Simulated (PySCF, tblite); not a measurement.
**C6H8GaNO: geometry, infrared bands and NMR shifts**

What infrared bands and NMR shifts should C6H8GaNO (`C#[C][GaH2-][N+]#C[C@H](C)C=O`) show?

Programs: tblite 0.8.0 and PySCF 2.14.0, with density-fitted response routines of our own. Each step states its level of theory. These are calculated values for one molecule in the gas phase, unless marked as measured. Atoms are numbered from 0 throughout.

### 1 The starting structure

17 atoms, charge 0, multiplicity 1; geometry from: force field or distance geometry start.

Bonds of the start (Å): C0–C1 1.20, C1–Ga2 1.97, Ga2–N3 1.89, N3–C4 1.17, C4–C5 1.47, C5–C6 1.52, C5–C7 1.45, C7–O8 1.24, C0–H9 1.06, Ga2–H10 1.60, Ga2–H11 1.62, C5–H12 1.11, C6–H13 1.11, C6–H14 1.12, C6–H15 1.10, C7–H16 1.08.

### 2 Optimising the geometry with GFN2-xTB

Job settings and geometry (Å):

```
{"job": {"kind": "relax", "xc": "GFN2-xTB", "basis": "xTB"}, "charge": 0, "multiplicity": 1}
C      3.987200     0.029300    -2.334900
C      3.438800    -0.123800    -1.274900
Ga     2.608300    -0.398100     0.495300
N      0.814700     0.193900     0.372700
C     -0.300600     0.539000     0.337900
C     -1.707700     0.974300     0.287200
C     -2.467900     0.353100     1.444200
C     -2.238300     0.610100    -1.016400
O     -2.668500     1.508600    -1.747400
H      4.463500     0.180600    -3.268500
H      2.637000    -1.937600     0.931700
H      3.416100     0.425800     1.625400
H     -1.798200     2.079200     0.395900
H     -2.985900     1.163700     1.988500
H     -1.704900    -0.147400     2.087200
H     -3.192500    -0.397200     1.087400
H     -2.308300    -0.391900    -1.421100
```

Started as:

```console
> OMP_NUM_THREADS=1 python probes_run.py task.json out
```

The driver reads the jobs from task.json and runs them one after another.

What it wrote:

```text
step      E/eV     max force
  0    -678.53007    4.760
  1    -678.66122    5.576
  2    -678.91058    2.778
  3    -678.94008    2.971
  4    -679.04813    1.020
  5    -679.07890    2.244
  6    -679.12199    0.927
  7    -679.13969    0.408
  8    -679.15591    0.415
  9    -679.16742    0.429
 10    -679.17660    0.293
 11    -679.18222    0.164
 12    -679.18725    0.257
 13    -679.19355    0.332
 14    -679.20103    0.352
 15    -679.20815    0.303
 16    -679.21395    0.231
 17    -679.21833    0.205
 18    -679.22143    0.169
 19    -679.22349    0.144
 20    -679.22471    0.113
 21    -679.22543    0.071
 22    -679.22599    0.070
 23    -679.22652    0.070
 24    -679.22710    0.080
 25    -679.22776    0.069
 26    -679.22845    0.084
 27    -679.22914    0.093
 28    -679.22994    0.104
 29    -679.23099    0.106
 30    -679.23226    0.105
 31    -679.23354    0.105
 32    -679.23469    0.085
 33    -679.23578    0.113
 34    -679.23701    0.121
 35    -679.23824    0.103
 36    -679.23919    0.071
 37    -679.23997    0.071
 38    -679.24090    0.083
 39    -679.24213    0.111
 40    -679.24346    0.096
 41    -679.24475    0.101
 42    -679.24626    0.103
 43    -679.24819    0.128
 44    -679.25059    0.205
 45    -679.25372    0.184
 46    -679.25835    0.185
 47    -679.26289    0.215
 48    -679.26739    0.261
 49    -679.27333    0.279
 50    -679.27710    0.219
 51    -679.28113    0.117
 52    -679.28296    0.117
 53    -679.28620    0.120
 54    -679.28828    0.120
 55    -679.29094    0.114
 56    -679.29315    0.120
 57    -679.29408    0.206
 58    -679.29594    0.122
 59    -679.29709    0.084
 60    -679.29874    0.059
 61    -679.29922    0.053
 62    -679.29976    0.045
 63    -679.30003    0.038
 64    -679.30034    0.041
 65    -679.30066    0.055
 66    -679.30104    0.057
 67    -679.30144    0.047
 68    -679.30181    0.046
 69    -679.30210    0.050
 70    -679.30238    0.043
 71    -679.30274    0.051
 72    -679.30317    0.051
 73    -679.30346    0.035
 74    -679.30363    0.036
 75    -679.30378    0.033
 76    -679.30400    0.054
 77    -679.30430    0.058
 78    -679.30461    0.034
 79    -679.30485    0.030
 80    -679.30505    0.036
 81    -679.30528    0.054
 82    -679.30558    0.051
 83    -679.30588    0.031
 84    -679.30615    0.042
 85    -679.30642    0.043
 86    -679.30674    0.052
 87    -679.30709    0.041
 88    -679.30737    0.036
 89    -679.30756    0.028
 90    -679.30769    0.026
 91    -679.30777    0.021
 92    -679.30782    0.018
 93    -679.30785    0.016
 94    -679.30789    0.013
 95    -679.30793    0.016
 96    -679.30799    0.017
 97    -679.30803    0.018
 98    -679.30807    0.021
 99    -679.30812    0.021
100    -679.30819    0.020
101    -679.30827    0.018
102    -679.30834    0.017
103    -679.30839    0.017
104    -679.30845    0.020
105    -679.30854    0.028
106    -679.30864    0.079
107    -679.30876    0.072
108    -679.30885    0.029
109    -679.30891    0.049
110    -679.30895    0.052
111    -679.30899    0.030
112    -679.30909    0.024
113    -679.30917    0.035
114    -679.30924    0.021
115    -679.30931    0.020
116    -679.30939    0.028
117    -679.30949    0.038
118    -679.30967    0.040
119    -679.30992    0.033
120    -679.31026    0.050
121    -679.31065    0.065
122    -679.31120    0.081
123    -679.31187    0.073
124    -679.31276    0.064
125    -679.31336    0.072
126    -679.31381    0.108
127    -679.31408    0.052
128    -679.31439    0.060
129    -679.31476    0.095
130    -679.31525    0.069
131    -679.31555    0.038
132    -679.31568    0.030
133    -679.31577    0.019
134    -679.31581    0.016
135    -679.31584    0.015
136    -679.31587    0.015
137    -679.31594    0.016
138    -679.31602    0.020
139    -679.31613    0.023
140    -679.31628    0.043
141    -679.31647    0.061
142    -679.31664    0.062
143    -679.31674    0.035
144    -679.31679    0.016
145    -679.31682    0.019
146    -679.31686    0.025
147    -679.31689    0.028
148    -679.31691    0.014
149    -679.31693    0.010
150    -679.31694    0.010
```

Along the way: (not every step is listed)

```
step  energy from step 0 (eV)  largest force (eV/Å)
   0                   0.0000                4.7598
   1                  -0.1311                5.5758
   2                  -0.3805                2.7781
   3                  -0.4100                2.9712
   4                  -0.5181                1.0198
   5                  -0.5488                2.2443
   6                  -0.5919                0.9266
   7                  -0.6096                0.4075
   8                  -0.6258                0.4152
  21                  -0.6954                0.0709
  34                  -0.7069                0.1210
  47                  -0.7328                0.2150
  60                  -0.7687                0.0595
  73                  -0.7734                0.0352
  86                  -0.7767                0.0522
  99                  -0.7781                0.0207
 112                  -0.7790                0.0240
 125                  -0.7833                0.0723
 138                  -0.7859                0.0203
 145                  -0.7867                0.0193
 146                  -0.7868                0.0248
 147                  -0.7868                0.0279
 148                  -0.7868                0.0144
 149                  -0.7869                0.0100
 150                  -0.7869                0.0100
```

Distances of close pairs at the start and the end, largest changes first:

```
   bond  before (Å)  after (Å)  change (Å)
 Ga2–N3       1.893      2.029      +0.136
  C5–C7       1.454      1.536      +0.082
Ga2–H11       1.615      1.535      -0.080
Ga2–H10       1.600      1.550      -0.050
  C7–O8       1.236      1.189      -0.047
  C4–C5       1.474      1.429      -0.045
 C1–Ga2       1.974      1.942      -0.032
 C6–H14       1.116      1.087      -0.029
```

The final coordinates are the input of the step that follows.

### 3 Harmonic vibrations with GFN2-xTB

Job settings and geometry (Å):

```
{"job": {"kind": "ir", "xc": "GFN2-xTB", "basis": "xTB"}, "charge": 0, "multiplicity": 1}
C      3.795335    -0.014063    -2.367642
C      3.301305    -0.187077    -1.277606
Ga     2.616225    -0.535584     0.505816
N      0.939382     0.606419     0.467547
C     -0.180411     0.853166     0.410686
C     -1.584760     1.107054     0.342201
C     -2.315860     0.273386     1.409781
C     -2.103573     0.697929    -1.044106
O     -2.694377     1.434604    -1.766548
H      4.216071     0.144553    -3.322725
H      1.835790    -1.858413     0.715521
H      3.327622     0.100274     1.708049
H     -1.773121     2.177272     0.488621
H     -3.387302     0.437607     1.329074
H     -1.987962     0.569243     2.402997
H     -2.106800    -0.785370     1.275227
H     -1.904561    -0.359508    -1.286805
```

What it wrote:

```text
mode    cm-1     km/mol
  1     -13.8      0.43
  2       9.5      3.00
  3      35.6      2.31
  4      44.0      9.27
  5      81.6      0.30
  6     153.3      0.75
  7     158.6      1.29
  8     174.8      2.29
  9     177.2      1.00
 10     213.7      5.13
 11     221.7     33.22
 12     302.4      8.62
 13     414.3    153.64
 14     450.7      6.89
 15     460.3     46.59
 16     470.3     36.99
 17     497.2      9.27
 18     555.1     33.53
 19     582.5    375.25
 20     676.4     43.47
 21     678.3     65.82
 22     717.6    353.60
 23     872.7     38.14
 24     912.5      8.84
 25     937.4     73.66
 26    1050.1     10.48
 27    1069.1      8.40
 28    1096.1     14.28
 29    1198.9      8.65
 30    1249.2     15.91
 31    1347.0     26.64
 32    1399.4      5.71
 33    1473.5     11.41
 34    1476.8     12.25
 35    1698.1    251.89
 36    1794.8    414.71
 37    1813.7    398.31
 38    2136.8     33.98
 39    2344.6    196.96
 40    2820.1     56.51
 41    2934.1      0.63
 42    3050.6      8.12
 43    3054.5      6.64
 44    3056.2      4.54
 45    3314.0      7.49
```

Which atoms move in the most intense modes:

```
cm⁻¹  km/mol                                 atoms
 414   153.6                    H11 46 %, H10 35 %
 582   375.2                    H10 56 %, H11 35 %
 718   353.6                    H10 50 %, H11 48 %
 937    73.7  H13 24 %, C5 22 %, H14 14 %, C6 11 %
1698   251.9                              H10 93 %
1795   414.7                              H11 93 %
1814   398.3                      C7 57 %, O8 42 %
2345   197.0                      C4 60 %, N3 39 %
```

### 4 NMR shieldings: PBE0/pcSseg-1

Settings changed since step 3:

```diff
@@ -1,2 +1,2 @@
-{"job": {"kind": "ir", "xc": "GFN2-xTB", "basis": "xTB"}, "charge": 0, "multiplicity": 1}
+{"job": {"kind": "nmr", "xc": "PBE0", "basis": "pcSseg-1"}, "charge": 0, "multiplicity": 1}
 C      3.795335    -0.014063    -2.367642
```

With the program's defaults for keys left out, this is: GIAO PBE0/pcSseg-1 NMR shielding, non-relativistic, gas phase.

What it wrote:

```text
coarse grid: 68576 points
cycle   1  E = -2287.0148498198  dE =  6.835e-01  |g| = 1.291e+00  |ddm| = 3.908e+00
cycle   2  E = -2286.3747919865  dE =  6.401e-01  |g| = 2.233e+00  |ddm| = 2.573e+00
cycle   3  E = -2287.2070749182  dE = -8.323e-01  |g| = 4.910e-01  |ddm| = 2.016e+00
cycle   4  E = -2287.2476270122  dE = -4.055e-02  |g| = 1.261e-01  |ddm| = 3.530e-01
cycle   5  E = -2287.2489246916  dE = -1.298e-03  |g| = 8.247e-02  |ddm| = 1.130e-01
cycle   6  E = -2287.2503031720  dE = -1.378e-03  |g| = 1.052e-02  |ddm| = 5.064e-02
cycle   7  E = -2287.2503178377  dE = -1.467e-05  |g| = 4.410e-03  |ddm| = 9.493e-03
cycle   8  E = -2287.2503215083  dE = -3.671e-06  |g| = 2.112e-03  |ddm| = 3.980e-03
final grid: 145720 points
cycle   9  E = -2287.2503267584  dE =  4.107e-06  |g| = 4.658e-03  |ddm| = 4.757e-03
cycle  10  E = -2287.2503057004  dE =  2.106e-05  |g| = 1.037e-02  |ddm| = 9.366e-03
cycle  11  E = -2287.2503319522  dE = -2.625e-05  |g| = 5.192e-04  |ddm| = 6.530e-03
cycle  12  E = -2287.2503320070  dE = -5.475e-08  |g| = 5.857e-05  |ddm| = 3.144e-04
cycle  13  E = -2287.2503320076  dE = -6.357e-10  |g| = 2.041e-05  |ddm| = 5.137e-05
converged SCF energy = -2287.2503320076

GIAO shielding tensors (ppm)
atom      isotropic    diamagn.    paramagn.     s11        s22        s33       span
  0 C       84.410     261.411    -177.001     -1.459     -1.280    255.968    257.427
  1 C       88.843     262.317    -173.474    -12.450    -11.065    290.043    302.493
  2 Ga    1543.913    2637.396   -1093.483   1495.050   1532.553   1604.136    109.085
  3 N        9.671     339.109    -329.438   -143.728   -123.296    296.038    439.766
  4 C       57.730     271.421    -213.691    -56.202    -43.723    273.114    329.316
  5 C      147.835     252.955    -105.121    132.953    143.427    167.124     34.171
  6 C      171.718     246.717     -74.999    160.105    168.414    186.636     26.531
  7 C       -6.348     251.615    -257.963   -103.780     -1.008     85.745    189.526
  8 O     -377.070     393.384    -770.454   -997.230   -469.168    335.189   1332.418
  9 H       30.091      33.695      -3.604     24.714     24.848     40.711     15.997
 10 H       27.241      29.067      -1.826     20.605     23.967     37.151     16.546
 11 H       27.697      27.986      -0.289     21.161     23.327     38.604     17.443
 12 H       28.469      30.413      -1.944     25.053     27.429     32.925      7.872
 13 H       30.394      27.320       3.074     25.724     27.576     37.881     12.157
 14 H       29.840      28.371       1.469     26.024     27.712     35.784      9.760
 15 H       29.835      29.686       0.149     25.688     29.013     34.806      9.118
 16 H       22.152      30.236      -8.084     20.027     21.679     24.750      4.723
```

Wall time 90 s (1 thread of Arm Neoverse N1, shared host); peak memory 0.97 GiB.

Shifts follow as δ = σ(reference) − σ, with reference shieldings (ppm) from runs at the same level and on the same kind of geometry: 1H TMS 31.72, 13C TMS 186.9, 15N NH3 267.7, 17O H2O 336.1. The references are single molecules in the gas phase, so shifts against H2O, NH3, PH3, H3PO4 or CFCl3 are not on the usual liquid scales and can be off by tens of ppm. Atoms listed in one row are averaged.

```
        atoms                              environment  σ (ppm)  δ (ppm)
           C7                 aldehyde carbonyl carbon     -6.3    193.3
           C4                    nitrilium-type carbon     57.7    129.2
           C0                   terminal alkyne carbon     84.4    102.5
           C1                            alkyne carbon     88.8     98.1
           C5                   sp3 CH α to a carbonyl    147.8     39.1
           C6                            methyl carbon    171.7     15.2
          H16  hydrogen on an aldehyde carbonyl carbon    22.15     9.57
          H10          hydrogen on a Ga bonded to C, N    27.24     4.48
          H11          hydrogen on a Ga bonded to C, N    27.70     4.02
          H12    hydrogen on an sp3 CH α to a carbonyl    28.47     3.25
H13, H14, H15              hydrogen on a methyl carbon    30.02     1.69
           H9     hydrogen on a terminal alkyne carbon    30.09     1.63
          Ga2                   Ga bonded to C, N, 2 H     1544        –
           N3         donor nitrogen of a Lewis adduct      9.7    258.1
           O8                          aldehyde oxygen   -377.1    713.1
```

The run also stored atomic charges by several schemes (e):

```
atoms  Mulliken    IAO  Hirshfeld  ESP fit
   C0     -0.27  -0.24      -0.14    -0.37
   C1     -0.22  -0.31      -0.22    -0.29
  Ga2      0.66   0.43       0.29     0.68
   N3     -0.46  -0.13      -0.08    -0.27
   C4      0.39   0.24       0.17     0.21
   C5     -0.37  -0.20       0.00     0.21
   C6     -0.22  -0.41      -0.09    -0.51
   C7      0.32   0.28       0.16     0.37
   O8     -0.30  -0.33      -0.18    -0.40
```

Mayer bond orders: C0–C1 2.65, C1–Ga2 0.74, Ga2–N3 0.26, N3–C4 2.75, C4–C5 0.99, C5–C6 1.00, C5–C7 0.90, C7–O8 2.07.

### 5 Results

```
                                                              quantity                                      value
                             strongest single infrared mode (GFN2-xTB)                      1795 cm⁻¹, 415 km/mol
                                          zero-point energy (GFN2-xTB)                              70.3 kcal/mol
                                13C shifts against TMS (PBE0/pcSseg-1)  193.3, 129.2, 102.5, 98.1, 39.1, 15.2 ppm
1H shifts against TMS (PBE0/pcSseg-1, means over atoms taken as alike)     9.57, 4.48, 4.02, 3.25, 1.69, 1.63 ppm
                                15N shifts against NH3 (PBE0/pcSseg-1)                                  258.1 ppm
                                17O shifts against H2O (PBE0/pcSseg-1)                                  713.1 ppm
                                      shieldings of Ga (PBE0/pcSseg-1)                             Ga2 1543.9 ppm
```

The optimisation took 150 steps and gained 0.787 eV; among the close pairs (by a distance rule), Ga2–N3 changed most, from 1.893 to 2.029 Å. The lowest mode is slightly imaginary (14i cm⁻¹), a soft motion within the noise of the Hessian, so the minimum is not strictly shown. The strongest single mode, at 1795 cm⁻¹, moves mainly H11. Unscaled tight-binding wavenumbers are off by several per cent, some by more. Its intensities can rank the bands wrongly. C7 (aldehyde carbonyl carbon) lies farthest downfield among carbon, at 193.3 ppm; the double bond to the heteroatom, with no lone-pair donor beside it, deshields it most. The most deshielded hydrogen is H16 (hydrogen on an aldehyde carbonyl carbon), at 9.57 ppm: the formyl region, downfield of aromatic protons. At PBE0/pcSseg-1: The widest tensor belongs to O8: span 1332 ppm, with a paramagnetic part of -770 ppm. Spin-orbit coupling is left out, which matters for shieldings and couplings at and beside the heavy atoms.
